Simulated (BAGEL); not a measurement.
# SiH4O3 (SMILES O[SiH](O)O), step by step

Aim: the energy (HF/def2-SVP), then a single-point energy (NEVPT2(2,2)/def2-SVP) of SiH4O3. 

The results are computed with BAGEL 1.2.2.

1 further run of the same task is left out (set aside as unsound or not needed).

## (1) The system as given

SiH4O3: 8 atoms, total charge 0, spin state singlet. SMILES: `O[SiH](O)O`. One bond was lengthened or shortened from a relaxed shape.

Bond lengths: O1–Si2 1.630 Å, Si2–O3 1.887 Å, Si2–O4 1.633 Å, O1–H5 0.959 Å, Si2–H6 1.476 Å, O3–H7 0.958 Å, O4–H8 0.958 Å. Angles: O1–Si2–O3 114.4°, O1–Si2–O4 109.0°, O3–Si2–O4 105.0°, O1–Si2–H6 104.5°, O3–Si2–H6 110.6°, O4–Si2–H6 113.5°, Si2–O1–H5 117.6°, Si2–O3–H7 117.9°, Si2–O4–H8 116.6°.

## (2) A single-point energy at HF/def2-SVP (density fitting with svp-jkfit) (run 1)

The input, input.json:

```json
{ "bagel": [

{
  "title": "molecule",
  "basis": "svp",
  "df_basis": "svp-jkfit",
  "angstrom": false,
  "geometry": [
    { "atom": "O", "xyz": [    -0.27068059,     3.32659261,    -0.40458091 ] },
    { "atom": "Si", "xyz": [    -0.70437274,     0.42359534,     0.52932174 ] },
    { "atom": "O", "xyz": [     2.20965676,    -1.62724317,     0.37133118 ] },
    { "atom": "O", "xyz": [    -2.74376517,    -0.94135384,    -1.34245199 ] },
    { "atom": "H", "xyz": [    -0.04599215,     3.61194126,    -2.17997861 ] },
    { "atom": "H", "xyz": [    -1.59481169,     0.66321261,     3.16133228 ] },
    { "atom": "H", "xyz": [     3.58084203,    -1.23777061,     1.48683651 ] },
    { "atom": "H", "xyz": [    -2.53759605,    -2.72147585,    -1.60399009 ] }
  ]
},

{
  "title": "hf"
},

{
  "title": "print",
  "file": "orbitals.molden",
  "orbitals": true
}

]}
```

Run with:

```
$ BAGEL_NUM_THREADS=1 BAGEL input.json > input.out
```

Output:

```text
* using 1 threads per process

  ===============================================================
  ===============================================================

  *** Geometry ***

  { "atom" : "O", "xyz" : [     -0.270681,      3.326593,     -0.404581 ] },
  { "atom" : "Si", "xyz" : [     -0.704373,      0.423595,      0.529322 ] },
  { "atom" : "O", "xyz" : [      2.209657,     -1.627243,      0.371331 ] },
  { "atom" : "O", "xyz" : [     -2.743765,     -0.941354,     -1.342452 ] },
  { "atom" : "H", "xyz" : [     -0.045992,      3.611941,     -2.179979 ] },
  { "atom" : "H", "xyz" : [     -1.594812,      0.663213,      3.161332 ] },
  { "atom" : "H", "xyz" : [      3.580842,     -1.237771,      1.486837 ] },
  { "atom" : "H", "xyz" : [     -2.537596,     -2.721476,     -1.603990 ] },

  Number of auxiliary basis functions:      431

  Since a DF basis is specified, we compute 2- and 3-index integrals:
    o Being stored without compression. Storage requirement is 0.022 GB

  Number of basis functions:       80
  Number of electrons      :       42

    * METHOD: MOLECULE                             0.18

  *** RHF ***

  === Nuclear Repulsion ===
   181.9711975285

      * DIIS with orbital gradients will be used.

  === RHF iteration (svp) ===
      0       -515.34378309          0.02777639           0.05
      1       -515.56351713          0.01793779           0.05
      2       -515.69814512          0.00126316           0.05
      3       -515.69921358          0.00043479           0.05
      4       -515.69930439          0.00012756           0.05
      5       -515.69931485          0.00002728           0.05
      6       -515.69931573          0.00000703           0.05
      7       -515.69931579          0.00000167           0.05
      8       -515.69931579          0.00000059           0.05
      9       -515.69931579          0.00000026           0.05
     10       -515.69931579          0.00000007           0.05
     11       -515.69931579          0.00000003           0.05
     12       -515.69931579          0.00000001           0.05
    * SCF iteration converged.

    * Permanent dipole moment:
           (   -0.197178,     0.140520,     0.057199) a.u.

    * METHOD: HF                                   0.74

    * METHOD: PRINT                                0.02

  ===============================================================
```

It took 1.1 s on 1 thread of Arm Neoverse V1, shared host; peak memory 0.14 GiB.

## (3) A single-point energy at NEVPT2(2,2)/def2-SVP (density fitting with svp-jkfit) (run 2)

The input, input.json:

```json
{ "bagel" : [

{
  "title" : "molecule",
  "basis" : "svp",
  "df_basis" : "svp-jkfit",
  "angstrom" : "false",
  "geometry" : [
    { "atom" : "O", "xyz" : [ -0.27068059,  3.32659261, -0.40458091 ] },
    { "atom" : "Si", "xyz" : [ -0.70437274,  0.42359534,  0.52932174 ] },
    { "atom" : "O", "xyz" : [  2.20965676, -1.62724317,  0.37133118 ] },
    { "atom" : "O", "xyz" : [ -2.74376517, -0.94135384, -1.34245199 ] },
    { "atom" : "H", "xyz" : [ -0.04599215,  3.61194126, -2.17997861 ] },
    { "atom" : "H", "xyz" : [ -1.59481169,  0.66321261,  3.16133228 ] },
    { "atom" : "H", "xyz" : [  3.58084203, -1.23777061,  1.48683651 ] },
    { "atom" : "H", "xyz" : [ -2.53759605, -2.72147585, -1.60399009 ] }
  ]
},
{ "title" : "hf", "charge" : 0 },
{
  "title" : "nevpt2",
  "nstate" : 1,
  "nact" : 2,
  "nclosed" : 20,
  "charge" : 0,
  "active" : [14, 24],
  "maxiter" : 200,
  "natocc" : "true",
  "ncore" : 8
},
{ "title" : "print", "file" : "orbitals.molden", "orbitals" : "true" }

]}
```

Run with:

```
$ BAGEL_NUM_THREADS=1 BAGEL input.json > input.out
```

Output:

```text
* using 1 threads per process

  ===============================================================
  ===============================================================

  *** Geometry ***

  { "atom" : "O", "xyz" : [     -0.270681,      3.326593,     -0.404581 ] },
  { "atom" : "Si", "xyz" : [     -0.704373,      0.423595,      0.529322 ] },
  { "atom" : "O", "xyz" : [      2.209657,     -1.627243,      0.371331 ] },
  { "atom" : "O", "xyz" : [     -2.743765,     -0.941354,     -1.342452 ] },
  { "atom" : "H", "xyz" : [     -0.045992,      3.611941,     -2.179979 ] },
  { "atom" : "H", "xyz" : [     -1.594812,      0.663213,      3.161332 ] },
  { "atom" : "H", "xyz" : [      3.580842,     -1.237771,      1.486837 ] },
  { "atom" : "H", "xyz" : [     -2.537596,     -2.721476,     -1.603990 ] },

  Number of auxiliary basis functions:      431

  Since a DF basis is specified, we compute 2- and 3-index integrals:
    o Being stored without compression. Storage requirement is 0.022 GB

  Number of basis functions:       80
  Number of electrons      :       42

    * METHOD: MOLECULE                             0.18

  *** RHF ***

  === Nuclear Repulsion ===
   181.9711975285

      * DIIS with orbital gradients will be used.

  === RHF iteration (svp) ===
      0       -515.34378309          0.02777639           0.05
      1       -515.56351713          0.01793779           0.05
      2       -515.69814512          0.00126316           0.05
      3       -515.69921358          0.00043479           0.05
      4       -515.69930439          0.00012756           0.04
      5       -515.69931485          0.00002728           0.05
      6       -515.69931573          0.00000703           0.05
      7       -515.69931579          0.00000167           0.05
      8       -515.69931579          0.00000059           0.05
      9       -515.69931579          0.00000026           0.05
     10       -515.69931579          0.00000007           0.05
     11       -515.69931579          0.00000003           0.05
     12       -515.69931579          0.00000001           0.05
    * SCF iteration converged.

    * Permanent dipole moment:
           (   -0.197178,     0.140520,     0.057199) a.u.

    * METHOD: HF                                   0.74

    * freezing 8 orbitals
  ---------------------------
      CASSCF calculation
  ---------------------------

    ==== Active orbitals : =====
         Orbital 14
         Orbital 24
    ============================

    * nstate   :      1
    * nclosed  :     20
    * nact     :      2
    * nvirt    :     58
  === CASSCF iteration (svp) ===

    * Using the second-order algorithm

      0  0      -515.69938539     2.05e-05      0.02

      1  0      -515.69970781     8.81e-05      0.18

      2  0      -515.70493649     7.46e-04      0.20

      3  0      -515.71668042     7.18e-04      0.24

      4  0      -515.71929723     2.21e-04      0.29

      5  0      -515.71937767     1.07e-04      0.31

      6  0      -515.71938148     4.20e-05      0.30

      7  0      -515.71938177     1.50e-05      0.31

      8  0      -515.71938180     5.20e-06      0.32

      9  0      -515.71938180     1.77e-06      0.33

     10  0      -515.71938180     6.01e-07      0.31

     11  0      -515.71938180     2.03e-07      0.30

     12  0      -515.71938180     6.86e-08      0.27

     13  0      -515.71938180     2.31e-08      0.25

     14  0      -515.71938180     7.80e-09      0.22

    * Second-order optimization converged. *

     guess   0:   closed 1.                   open ..

  === FCI iteration ===

      0  0      -515.69905236     1.04e-01      0.00
      1  0      -515.71936407     2.36e-03      0.00
      2  0 *    -515.71938180     5.42e-16      0.00

     * ci vector, state   0, <S^2> = 0.0000
       2.     0.9952825593
       .2    -0.0970186952

  === DF-NEVPT2 calculation ===

    * 3-index integral transformation done
    * assembly done

      NEVPT2 correlation energy:   -0.6394149687      0.17

          (+0)     -0.5596011557
          (+0)'    -0.0365791581
          (+1)     -0.0047578923
          (+1)'    -0.0000000000
          (+2)     -0.0004208902
          (-1)     -0.0309733223
          (-1)'     0.0000000000
          (-2)     -0.0070825502

      NEVPT2 total energy:       -516.3587967694

    * METHOD: NEVPT2                               4.22

    * METHOD: PRINT                                0.02

  ===============================================================
```

It took 5.4 s on 1 thread of Arm Neoverse V1, shared host; peak memory 0.14 GiB.

## (4) Results

```
                                 quantity          value
         run 1, HF/def2-SVP: total energy  -515.69932 Eh
        run 1, HF/def2-SVP: dipole moment         0.63 D
          run 1, HF/def2-SVP: HOMO energy      -12.82 eV
          run 1, HF/def2-SVP: LUMO energy        4.43 eV
        run 1, HF/def2-SVP: HOMO–LUMO gap       17.25 eV
run 2, NEVPT2(2,2)/def2-SVP: total energy  -516.35880 Eh
```
